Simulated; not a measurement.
C2H6AsGa, SMILES C#[C][GaH2-][AsH3+]: vertical energies of changing the electron count, run with the Python package of the program (0.2.0).

The script, `run_ip.py`:
```python
import dft as az

config = {
    "basis_set": "def2-TZVP",
    "xc": "R2SCAN0",
}


def single_point(molecule, charge=0, unpaired=0):
    calc = (
        molecule.calculation()
        .basis(gaussian=config["basis_set"])
        .functional(config["xc"])
    )
    if charge:
        calc = calc.charge(charge)
    if unpaired:
        calc = calc.spin("collinear", total=unpaired)
    report = calc.run(threads=1, pin="off").report
    if report["published_state_doubts"]:
        print("  doubts:", report["published_state_doubts"])
    return report["free_energy_ev"]

GEOMETRY = """
C     2.66850   -0.99450   -0.16620
C     1.73580   -0.25870    0.03680
Ga    0.22690    0.92820    0.36390
As   -1.85210   -0.22650   -0.22680
H     3.48740   -1.64060   -0.34450
H     0.19130    1.33500    1.92150
H     0.38020    2.25310   -0.53830
H    -2.57650    0.58050   -1.35330
H    -1.50100   -1.66270   -0.73590
H    -2.76050   -0.31390    1.04290
"""


def main() -> None:
    mol = az.Crystal.molecule()
    for line in GEOMETRY.strip().splitlines():
        symbol, *xyz = line.split()
        mol = mol.atom(symbol, [float(v) for v in xyz])

    parent = single_point(mol, 0, 0)
    cation = single_point(mol, 1, 1)
    print(f"E(N)   = {parent:.5f} eV")
    print(f"E(N-1) = {cation:.5f} eV  (1 unpaired)")
    print(f"vertical ionisation energy {cation - parent:.3f} eV")


if __name__ == "__main__":
    main()
```

What does it cost to change the electron count at this fixed geometry?

At this unrelaxed geometry removing an electron costs 8.81 eV.

What the script printed:

Output of `python run_ip.py`:
```text
E(N)   = -115385.51464 eV
E(N-1) = -115376.70555 eV  (1 unpaired)
vertical ionisation energy 8.809 eV
```

Caveats:
- Total energies depend on the basis set; only differences at equal settings carry meaning.
- The geometry is a force-field or estimated start, not a minimum of this method, and the basis set is short of its limit. All parts are taken at fixed geometry, without zero-point energy. At an unrelaxed start these energies can be a whole eV from those at the minimum, and a small affinity can change sign.
- Wall time of the script: 94 s on 1 thread of Arm Neoverse V2 (shared host), peak memory 1.2 GiB.
